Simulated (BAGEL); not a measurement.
# C2H7BO− (SMILES [BH2-]OCC): UHF/cc-pVDZ (density fitting with qzvpp-jkfit)

What is the vertical doublet–quartet gap of C2H7BO− at UHF/cc-pVDZ (density fitting with qzvpp-jkfit)? 

The calculation is run with BAGEL 1.2.2.

1 further run of the same task is left out (set aside as unsound or not needed).

## Step 1: The system as given

The species is C2H7BO− (11 atoms), meant as a doublet with charge -1. As SMILES, `[BH2-]OCC`. The shape is that of a GFN2-xTB optimisation. This is one conformer, not always the lowest.

Bond lengths: B1–O2 1.564 Å, O2–C3 1.361 Å, C3–C4 1.540 Å, B1–H5 1.232 Å, B1–H6 1.234 Å, C3–H7 1.120 Å, C3–H8 1.121 Å, C4–H9 1.089 Å, C4–H10 1.092 Å, C4–H11 1.089 Å. Some angles: B1–O2–C3 115.0°, O2–C3–C4 111.0°, O2–B1–H5 110.1°, O2–B1–H6 110.3°, O2–C3–H7 112.6°, O2–C3–H8 112.4°, C4–C3–H7 107.6°, C4–C3–H8 107.6°, C3–C4–H9 109.7°, C3–C4–H10 111.0°.

## Step 2: The energy at UHF/cc-pVDZ (density fitting with qzvpp-jkfit)

File job.json:

```json
{ "bagel" : [

{
  "title" : "molecule",
  "basis" : "cc-pvdz.json",
  "df_basis" : "qzvpp-jkfit",
  "angstrom" : true,
  "geometry" : [
    { "atom" : "B", "xyz" : [      -0.115420,       2.130290,       0.381790 ] },
    { "atom" : "O", "xyz" : [       0.028830,       0.787350,      -0.407570 ] },
    { "atom" : "C", "xyz" : [      -0.059830,      -0.337950,       0.352730 ] },
    { "atom" : "C", "xyz" : [       0.124150,      -1.602450,      -0.507390 ] },
    { "atom" : "H", "xyz" : [      -1.088520,       2.762890,      -0.032610 ] },
    { "atom" : "H", "xyz" : [       0.941210,       2.765650,       0.340780 ] },
    { "atom" : "H", "xyz" : [       0.707880,      -0.367530,       1.167360 ] },
    { "atom" : "H", "xyz" : [      -1.047960,      -0.423810,       0.875860 ] },
    { "atom" : "H", "xyz" : [      -0.635850,      -1.629320,      -1.286770 ] },
    { "atom" : "H", "xyz" : [       0.043940,      -2.504850,       0.101880 ] },
    { "atom" : "H", "xyz" : [       1.101560,      -1.580270,      -0.986060 ] }
  ]
},

{
  "title" : "uhf",
  "charge" : -1,
  "nopen" : 1
},

{
  "title" : "print",
  "file" : "orbitals.molden",
  "orbitals" : true
}

]}
```

The basis set cc-pVDZ is read from a file made from the Basis Set Exchange's data (not shown).

Started as:

```bash
BAGEL_NUM_THREADS=1 BAGEL job.json > job.out
```

The log of the run:

```text
* using 1 threads per process

  ===============================================================
  ===============================================================

  *** Geometry ***

  { "atom" : "B", "xyz" : [     -0.218112,      4.025665,      0.721479 ] },
  { "atom" : "O", "xyz" : [      0.054481,      1.487876,     -0.770196 ] },
  { "atom" : "C", "xyz" : [     -0.113062,     -0.638633,      0.666563 ] },
  { "atom" : "C", "xyz" : [      0.234609,     -3.028192,     -0.958828 ] },
  { "atom" : "H", "xyz" : [     -2.057005,      5.221105,     -0.061624 ] },
  { "atom" : "H", "xyz" : [      1.778629,      5.226321,      0.643981 ] },
  { "atom" : "H", "xyz" : [      1.337699,     -0.694531,      2.205991 ] },
  { "atom" : "H", "xyz" : [     -1.980357,     -0.800885,      1.655136 ] },
  { "atom" : "H", "xyz" : [     -1.201582,     -3.078969,     -2.431643 ] },
  { "atom" : "H", "xyz" : [      0.083035,     -4.733480,      0.192525 ] },
  { "atom" : "H", "xyz" : [      2.081647,     -2.986278,     -1.863383 ] },

  Number of auxiliary basis functions:      428

  Since a DF basis is specified, we compute 2- and 3-index integrals:
    o Being stored without compression. Storage requirement is 0.028 GB

  Number of basis functions:       91
  Number of electrons      :       32

    * METHOD: MOLECULE                             0.29

  *** Open-shell HF ***

  === Nuclear Repulsion ===
   114.9769037057

      * DIIS with orbital gradients will be used.

  === UHF iteration (cc-pvdz.json) ===
      0       -179.05918417          0.03314474           0.12
      1       -179.23822682          0.01989358           0.12
      2       -179.28143809          0.01172251           0.12
      3       -179.31032691          0.00163560           0.12
      4       -179.31101850          0.00054056           0.14
      5       -179.31112199          0.00016132           0.12
      6       -179.31114763          0.00006839           0.12
      7       -179.31115456          0.00002353           0.12
      8       -179.31115626          0.00000717           0.12
      9       -179.31115658          0.00000374           0.12
     10       -179.31115666          0.00000170           0.12
     11       -179.31115670          0.00000087           0.12
     12       -179.31115671          0.00000044           0.12
     13       -179.31115672          0.00000016           0.13
     14       -179.31115672          0.00000007           0.12
     15       -179.31115672          0.00000003           0.12
     16       -179.31115672          0.00000001           0.12
     17       -179.31115672          0.00000001           0.12
    * SCF iteration converged.

    * S^2 (UHF) is 0.7548

    * Permanent dipole moment:
           (   -0.122459,     2.983681,     0.314054) a.u.

    * METHOD: UHF                                  2.36

    * METHOD: PRINT                                0.02

  ===============================================================
```

Run time: 2.9 s. Hardware: 1 thread of Intel Xeon Platinum 8259CL at 2.50GHz (Skylake/Cascade Lake), shared host; peak memory 0.11 GiB.

## Step 3: The quartet, same level

File input.json:

```json
{ "bagel": [

{
  "title": "molecule",
  "basis": "cc-pvdz.json",
  "df_basis": "qzvpp-jkfit",
  "angstrom": "true",
  "geometry": [
    { "atom": "B", "xyz": [   -0.115420,    2.130290,    0.381790 ] },
    { "atom": "O", "xyz": [    0.028830,    0.787350,   -0.407570 ] },
    { "atom": "C", "xyz": [   -0.059830,   -0.337950,    0.352730 ] },
    { "atom": "C", "xyz": [    0.124150,   -1.602450,   -0.507390 ] },
    { "atom": "H", "xyz": [   -1.088520,    2.762890,   -0.032610 ] },
    { "atom": "H", "xyz": [    0.941210,    2.765650,    0.340780 ] },
    { "atom": "H", "xyz": [    0.707880,   -0.367530,    1.167360 ] },
    { "atom": "H", "xyz": [   -1.047960,   -0.423810,    0.875860 ] },
    { "atom": "H", "xyz": [   -0.635850,   -1.629320,   -1.286770 ] },
    { "atom": "H", "xyz": [    0.043940,   -2.504850,    0.101880 ] },
    { "atom": "H", "xyz": [    1.101560,   -1.580270,   -0.986060 ] }
  ]
},
{ "title": "uhf", "charge": -1, "nopen": 3 },
{ "title": "print", "file": "orbitals.molden", "orbitals": "true" }

]}
```

The basis set cc-pVDZ is read from a file made from the Basis Set Exchange's data (not shown).

Started as:

```bash
BAGEL_NUM_THREADS=1 BAGEL input.json > input.out
```

The log of the run:

```text
* using 1 threads per process

  ===============================================================
  ===============================================================

  *** Geometry ***

  { "atom" : "B", "xyz" : [     -0.218112,      4.025665,      0.721479 ] },
  { "atom" : "O", "xyz" : [      0.054481,      1.487876,     -0.770196 ] },
  { "atom" : "C", "xyz" : [     -0.113062,     -0.638633,      0.666563 ] },
  { "atom" : "C", "xyz" : [      0.234609,     -3.028192,     -0.958828 ] },
  { "atom" : "H", "xyz" : [     -2.057005,      5.221105,     -0.061624 ] },
  { "atom" : "H", "xyz" : [      1.778629,      5.226321,      0.643981 ] },
  { "atom" : "H", "xyz" : [      1.337699,     -0.694531,      2.205991 ] },
  { "atom" : "H", "xyz" : [     -1.980357,     -0.800885,      1.655136 ] },
  { "atom" : "H", "xyz" : [     -1.201582,     -3.078969,     -2.431643 ] },
  { "atom" : "H", "xyz" : [      0.083035,     -4.733480,      0.192525 ] },
  { "atom" : "H", "xyz" : [      2.081647,     -2.986278,     -1.863383 ] },

  Number of auxiliary basis functions:      428

  Since a DF basis is specified, we compute 2- and 3-index integrals:
    o Being stored without compression. Storage requirement is 0.028 GB

  Number of basis functions:       91
  Number of electrons      :       32

    * METHOD: MOLECULE                             0.29

  *** Open-shell HF ***

  === Nuclear Repulsion ===
   114.9769037057

      * DIIS with orbital gradients will be used.

  === UHF iteration (cc-pvdz.json) ===
      0       -178.75388765          0.03054600           0.12
      1       -178.93309783          0.02421987           0.12
      2       -178.99015278          0.01625166           0.12
      3       -179.05233526          0.00410674           0.12
      4       -179.06636129          0.00257171           0.13
      5       -179.07516045          0.00140492           0.12
      6       -179.07841469          0.00046782           0.11
      7       -179.07853497          0.00015757           0.11
      8       -179.07860939          0.00009506           0.11
      9       -179.07864410          0.00004115           0.11
     10       -179.07865118          0.00002046           0.11
     11       -179.07865228          0.00001155           0.11
     12       -179.07865274          0.00000867           0.11
     13       -179.07865304          0.00000613           0.11
     14       -179.07865320          0.00000481           0.13
     15       -179.07865332          0.00000316           0.11
     16       -179.07865337          0.00000199           0.11
     17       -179.07865338          0.00000140           0.11
     18       -179.07865339          0.00000093           0.11
     19       -179.07865339          0.00000068           0.11
     20       -179.07865340          0.00000056           0.11
     21       -179.07865340          0.00000039           0.11
     22       -179.07865340          0.00000018           0.11
     23       -179.07865340          0.00000013           0.11
     24       -179.07865340          0.00000009           0.11
     25       -179.07865340          0.00000005           0.11
     26       -179.07865340          0.00000004           0.12
     27       -179.07865340          0.00000003           0.11
     28       -179.07865340          0.00000001           0.11
     29       -179.07865340          0.00000001           0.11
    * SCF iteration converged.

    * S^2 (UHF) is 3.7677

    * Permanent dipole moment:
           (   -0.180224,     0.167633,     0.953843) a.u.

    * METHOD: UHF                                  3.64

    * METHOD: PRINT                                0.02

  ===============================================================
```

It took 4.2 s on 1 thread of Intel Xeon Platinum 8259CL at 2.50GHz (Skylake/Cascade Lake), shared host; peak memory 0.11 GiB.

## Step 4: Summary of results

Level: UHF/cc-pVDZ (density fitting with qzvpp-jkfit).

| quantity | value |
| --- | --- |
| doublet: total energy | -179.31116 Eh |
| doublet: ⟨S²⟩ | 0.755 |
| quartet: total energy | -179.07865 Eh |
| quartet: ⟨S²⟩ | 3.768 |
| vertical energy of the quartet above the doublet | 6.327 eV |

**Reading.** At this shape the quartet lies 6.33 eV (146 kcal/mol) above the doublet. For an anion a state so high probably lies above electron detachment.
